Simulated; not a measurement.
# SnIr3: from a guess to a relaxed structure, part 2 of 2

The task: take a trial cell of SnIr3 to zero force and stress.

DFT PBE, scalar-relativistic, plane waves, PAW. Earlier steps stand in the parts before.

**4. Spin check on a coarse mesh**

File input.yaml:

```yaml
crystal:
  lattice:
    - [0.0, 3.187313528, 3.187313528]
    - [3.187313528, 0.0, 3.187313528]
    - [3.187313528, 3.187313528, 0.0]
  atoms:
    - { symbol: Sn, position: [0.0, 0.0, 0.0] }
    - { symbol: Ir, position: [0.5, 0.5, 0.5], spin: 1.0 }
    - { symbol: Ir, position: [0.25, 0.25, 0.25], spin: 1.0 }
    - { symbol: Ir, position: [0.75, 0.75, 0.75], spin: 1.0 }
basis:
  ecutwfc: 420
kpoints:
  mp_grid: { grid: [6, 6, 6] }
hamiltonian:
  xc: pbe
scf:
  occupations: { method: gaussian, width: 0.1 }
  lower_state_search: "off"
output:
  forces: true
  stress: true
  eigenvalues: true
  populations: true
magnetization:
  spin_polarized: true
```

Launch:

```sh
$ dft run input.yaml --threads 1 --pin off --max-ram 2560MiB --backend cpu --events-out ev --progress --plain --runs-dir out
```

What it wrote (excerpt; [...] marks lines left out):

```text
[...]
SCF converged after 19 iterations
Magnetization: 0.0000 μB (32.5000 up, 32.5000 down)
Absolute magnetization: 0.0000 μB (∫|ρ↑−ρ↓|, with the PAW one-centre terms)
Spin contamination: 0.0000 ħ² per cell (⟨S²⟩ above its minimum at these occupations)
Per-site moments (μB) at R_I (Å): [(-1.6193667964238802e-7, 1.138621475092944), (-1.14875641823601e-6, 1.1386214750929438), (2.880902958301547e-6, 1.138621475092944), (2.8809029584078715e-6, 1.1386214750929438)]
Free energy (F): -41828.650764 eV
[...]
E sigma→0 (E₀):  -41828.637771 eV
Entropy (-TS):   -0.025986 eV (-6.497 meV/atom)
Fermi energy:    21.251838 eV
[...]
--- Forces (eV/Å), atoms counted from 1 ---
  atom   1  Sn    -0.00000000     0.00000000     0.00000000
  atom   2  Ir     0.00000000    -0.00000000     0.00000000
  atom   3  Ir     0.00000000     0.00000000     0.00000000
  atom   4  Ir     0.00000000     0.00000000     0.00000000
[...]
--- Stress (GPa, compression-positive) ---
       -0.048519      -0.000000       0.000000
        0.000000      -0.048519      -0.000000
        0.000000      -0.000000      -0.048519
  P = ⅓ Tr σ = -0.0485 GPa (-0.485 kbar)
--- Band table (eV; the first three rows and the last of 32) ---
[...]
--- Löwdin populations: 4 sites ---
  site symbol       q [e]    m [muB]
     0     Sn     14.1501    -0.0000
     1     Ir     16.7775    -0.0000
     2     Ir     16.8011     0.0000
     3     Ir     16.8011     0.0000
  spilling = 0.007233 (of n_electrons = 65.000000)
```

It took 12 s on 1 thread of Arm Neoverse V1, shared host; peak memory 0.37 GiB.

Per atom:

```
atom  Löwdin electrons
 Sn1             14.15
 Ir2             16.78
 Ir3             16.80
 Ir4             16.80
```

The Löwdin counts miss 0.47 of the 65 electrons, which the atomic orbitals do not span, so they are no charges.

The same cell is solved with trial moments on Ir. The largest site moment that stays is 0.00 μB and the cell's total 0.00 μB. The workflow keeps spin only above 0.25 μB on a site, so the next run goes without spin.

**5. Final relaxation**

The end of the coarse run is made exact in the group found at a tolerance of 0.06 Å and reduced to its primitive cell.

File input.yaml:

```yaml
crystal:
  lattice:
    - [0.0, 3.187313528, 3.187313528]
    - [3.187313528, 0.0, 3.187313528]
    - [3.187313528, 3.187313528, 0.0]
  atoms:
    - { symbol: Sn, position: [0.0, 0.0, 0.0] }
    - { symbol: Ir, position: [0.5, 0.5, 0.5] }
    - { symbol: Ir, position: [0.25, 0.25, 0.25] }
    - { symbol: Ir, position: [0.75, 0.75, 0.75] }
basis:
  ecutwfc: 420
kpoints:
  mp_grid: { grid: [12, 12, 12] }
hamiltonian:
  xc: pbe
scf:
  occupations: { method: gaussian, width: 0.1 }
output:
  forces: true
  stress: true
  eigenvalues: true
  write_density: true
  write_potential: true
  elf: true
  volumetric_format: npy
relax:
  adjacent_minimum: "off"
  f_tol: 0.01
  max_steps: 80
  cell: { stress_tol: 0.05 }
```

Launch:

```sh
$ dft run input.yaml --threads 1 --pin off --max-ram 2560MiB --backend cpu --events-out ev --progress --plain --runs-dir out
```

What it wrote (excerpt; [...] marks lines left out):

```text
Warning: RAYON_NUM_THREADS=1 ignored (pool sized by the plan → 1); use --threads N
[...]
Pseudopotentials: kind: paw
Pseudopotential: Sn, paw, valence charge 14, recommended cutoff 420 eV (normal), Sn.paw
Pseudopotential: Ir, paw, valence charge 17, recommended cutoff 420 eV (normal), Ir.paw
Functional definition: PBE
[...]
Crystal: 4 atoms, lattice volume = 64.760 Å³
Basis set: ecut = 420 eV, 1243 PW (Γ), exchange–correlation on 64×64×64 points (8 copies of the dense FFT grid, shifted against one another)
Bands: 39, of which v1, the nominal top of the filled ones, is band 33 counted from 1 (32 counted from 0)
Symmetry: 48 space group operations
Space group: Fm-3m (ITA 225), of the structure as read, at distance tolerance 4.0e-5 Å
k-points: 72 of 1728
[...]
SCF iter   1: F=—  HF=-41828.642498 eV  |F-HF|=—  |Δ(HF+E_count)|=         —  Δρ=1.11e-2  dr2=8.69e-2  ethr=1.77e-3  ⟨swp⟩=6.0  Hψ=9977  notcnv=0  defer=3
[...]
  atom   1  Sn    -0.00000000     0.00000000     0.00000000
  atom   2  Ir     0.00000000     0.00000000    -0.00000000
  atom   3  Ir    -0.00000000     0.00000000     0.00000000
  atom   4  Ir    -0.00000000     0.00000000     0.00000000
[...]
--- Stress (GPa, compression-positive) ---
        0.036136      -0.000000       0.000000
        0.000000       0.036136      -0.000000
        0.000000      -0.000000       0.036136
  P = ⅓ Tr σ = 0.0361 GPa (0.361 kbar)
--- Band table (eV; the first three rows and the last of 72) ---
[...]
--- Relaxed structure (1 steps of the walk, 1 accepted, 1 SCFs on fresh bases) ---
  F+E_penalty+E_count = -41828.63426452 eV   max|allowed force component| = 5.320e-17 eV/Å   (the final SCF, on the basis selected at the relaxed cell)
  cell:  # Å, volume = 64.7596 Å³
    - [0.0, 3.187313528, 3.187313528]
    - [3.187313528, 0.0, 3.187313528]
    - [3.187313528, 3.187313528, 0.0]
  atoms:
    - { symbol: Sn, position: [0.0, 0.0, 0.0] }
    - { symbol: Ir, position: [0.5, 0.5, 0.5] }
    - { symbol: Ir, position: [0.25, 0.25, 0.25] }
    - { symbol: Ir, position: [0.75, 0.75, 0.75] }
```

It took 25 s on 1 thread of Arm Neoverse V1, shared host; peak memory 0.44 GiB.

Relaxation path:

| step | energy from step 1 (eV/cell) | largest force component (eV/Å) | pressure (GPa) | volume (Å³) |
| --- | --- | --- | --- | --- |
| 1 | 0.0000 | 0.0000 | 0.04 | 64.76 |
| 2 | 0.0000 | 0.0000 | 0.04 | 64.76 |

Step 1 is the start. Step 2 repeats the geometry before it on a plane-wave basis chosen anew for that cell, so its energy need not be comparable with the rows above.

Lengths and angles in the start's conventional setting:

|  | before | after | change |
| --- | --- | --- | --- |
| a (Å) | 6.375 | 6.375 | 0.0 % |
| b (Å) | 6.375 | 6.375 | 0.0 % |
| c (Å) | 6.375 | 6.375 | 0.0 % |
| volume (Å³/atom) | 16.19 | 16.19 | 0.0 % |
| shortest distance (Å) | 2.760 | 2.760 | 0.0 % |
| space group (0.01 Å) | Fm-3m | Fm-3m | same |

The run keeps the 48 symmetry operations of the start, so it could not have lowered the symmetry.

The maps below are laid out on this run's own conventional cell (a, b, c = 6.375, 6.375, 6.375 Å).

Density in a lattice plane of the grid's cell (edges 6.37 and 6.37 Å, at 0.000 of the third edge), which holds Sn and Ir.

Ten even steps from ' ' (0.20 e/Å³) to '@' (16.80 e/Å³):
```
**==..              ::==++==::              ..==
....                  ::::::                  ..
                                                
                                                
                                                
                                                
                                                
::::                  ......                  ::
++==::              ..==**==..              ::==
++++--..            ::##@@##::            ..--++
++==::              ..==**==..              ::==
::::                  ......                  ::
                                                
                                                
                                                
                                                
                                                
....                  ::::::                  ..
**==..              ::==++==::              ..==
@@##::            ..--++++++--..            ::##
```
Columns run along the first of these edges and rows up along the second, over one cell in 24 and 20 even steps from the bottom left corner. Atoms in the plane (fractional): Sn at (0.00, 0.00), Sn at (0.50, 0.50), Ir at (0.00, 0.50), Ir at (0.50, 0.00).

ELF in the same plane.

Ten even steps from '0' (0.00) to '9' (0.71):
```
002333334788888743333320
223333333368986333333332
333443333345754333334433
333433333333433333333433
333333333333333333333333
433333333433333433333333
754333334433333443333345
986333333332223333333368
888743333320002333334788
479963333310001333336997
888743333320002333334788
986333333332223333333368
754333334433333443333345
433333333433333433333333
333333333333333333333333
333433333333433333333433
333443333345754333334433
223333333368986333333332
002333334788888743333320
001333336997479963333310
```
Columns run along the first of these edges and rows up along the second, over one cell in 24 and 20 even steps from the bottom left corner. Atoms in the plane (fractional): Sn at (0.00, 0.00), Sn at (0.50, 0.50), Ir at (0.00, 0.50), Ir at (0.50, 0.00).

Both are smooth fields of the valence electrons: close to the nuclei they are not physical.

**6. Changing settings: basis.precision f64, scf.algorithm direct_min, eigensolver.kind davidson**

Changes to input.yaml since step 5:

```diff
@@ -12,2 +12,3 @@
   ecutwfc: 420
+  precision: f64
 kpoints:
@@ -18,14 +19,7 @@
   occupations: { method: gaussian, width: 0.1 }
+  algorithm: direct_min
+  eigensolver: { kind: davidson }
 output:
   forces: true
+  eigenvalues: true
   stress: true
-  eigenvalues: true
-  write_density: true
-  write_potential: true
-  elf: true
-  volumetric_format: npy
-relax:
-  adjacent_minimum: "off"
-  f_tol: 0.01
-  max_steps: 80
-  cell: { stress_tol: 0.05 }
```

Launch:

```sh
$ dft run input.yaml --threads 1 --pin off --max-ram 2560MiB --backend cpu --events-out ev --progress --plain --runs-dir out
```

What it wrote (excerpt; [...] marks lines left out):

```text
Warning: RAYON_NUM_THREADS=1 ignored (pool sized by the plan → 1); use --threads N
[...]
Pseudopotentials: kind: paw
Pseudopotential: Sn, paw, valence charge 14, recommended cutoff 420 eV (normal), Sn.paw
Pseudopotential: Ir, paw, valence charge 17, recommended cutoff 420 eV (normal), Ir.paw
Functional definition: PBE
[...]
Crystal: 4 atoms, lattice volume = 64.760 Å³
Basis set: ecut = 420 eV, 1243 PW (Γ), exchange–correlation on 64×64×64 points (8 copies of the dense FFT grid, shifted against one another)
Bands: 39, of which v1, the nominal top of the filled ones, is band 33 counted from 1 (32 counted from 0)
Symmetry: 48 space group operations
Space group: Fm-3m (ITA 225), of the structure as read, at distance tolerance 4.0e-5 Å
k-points: 72 of 1728
[...]
SCF iter   1: F=—  HF=-41828.642305 eV  |F-HF|=—  |Δ(HF+E_count)|=         —  Δρ=1.10e-2  dr2=8.67e-2  ethr=1.77e-3  ⟨swp⟩=5.9  Hψ=11178  notcnv=0
[...]
SCF converged after 5 iterations
Stability not checked: this state was not tested for a lower state beside it, because a direct minimisation reached the state, and no test of it is asked (direct_minimisation; see scf.lower_state_search)
Free energy (F): -41828.634265 eV
[...]
E sigma→0 (E₀):  -41828.620199 eV
Entropy (-TS):   -0.028131 eV (-7.033 meV/atom)
Fermi energy:    21.256801 eV
[...]
--- Forces (eV/Å), atoms counted from 1 ---
  atom   1  Sn     0.00000000     0.00000000     0.00000000
  atom   2  Ir     0.00000000    -0.00000000    -0.00000000
  atom   3  Ir     0.00000000     0.00000000     0.00000000
  atom   4  Ir     0.00000000    -0.00000000     0.00000000
[...]
--- Stress (GPa, compression-positive) ---
        0.036119       0.000000      -0.000000
        0.000000       0.036119       0.000000
       -0.000000      -0.000000       0.036119
  P = ⅓ Tr σ = 0.0361 GPa (0.361 kbar)
--- Band table (eV; the first three rows and the last of 72) ---
[...]
```

It took 48 s on 1 thread of Arm Neoverse V1, shared host; peak memory 0.73 GiB.

```
    run     ending  energy change  pressure (GPa)  gap (eV)  force (eV/Å)  cycles  time
 step 5  converged              0             0.0      0.00          0.00       -  25 s
variant  converged   0.0 meV/atom             0.0      0.00          0.00       5  48 s
```

The changed arithmetic precision and solver doesn't alter the result here (within 0.5 meV/atom).

**7. Outcome**

What follows sums up all 2 parts. Changes of volume or cell count from the first structure of part 1.

```
                              quantity                                                                      value
symmetry at the end (tolerance 0.05 Å)                                                space group Fm-3m (No. 225)
                     conventional cell  a = 6.375 Å, b = 6.375 Å, c = 6.375 Å, α = 90.00°, β = 90.00°, γ = 90.00°
                                volume                                                              16.19 Å³/atom
     energy over the elements, grey Sn                                                              +0.38 eV/atom
                       gap on the mesh                                                               none (metal)
```

What this shows: The space group Fm-3m (No. 225) is kept, and the volume per atom grows by 13.1 % from the first guess. The formation energy is positive, so the separate elements lie lower. No finished test with a distortion of lower symmetry is shown, so the end may be a saddle point. The runs treat Ir without spin-orbit coupling. Other magnetic orders were not searched.
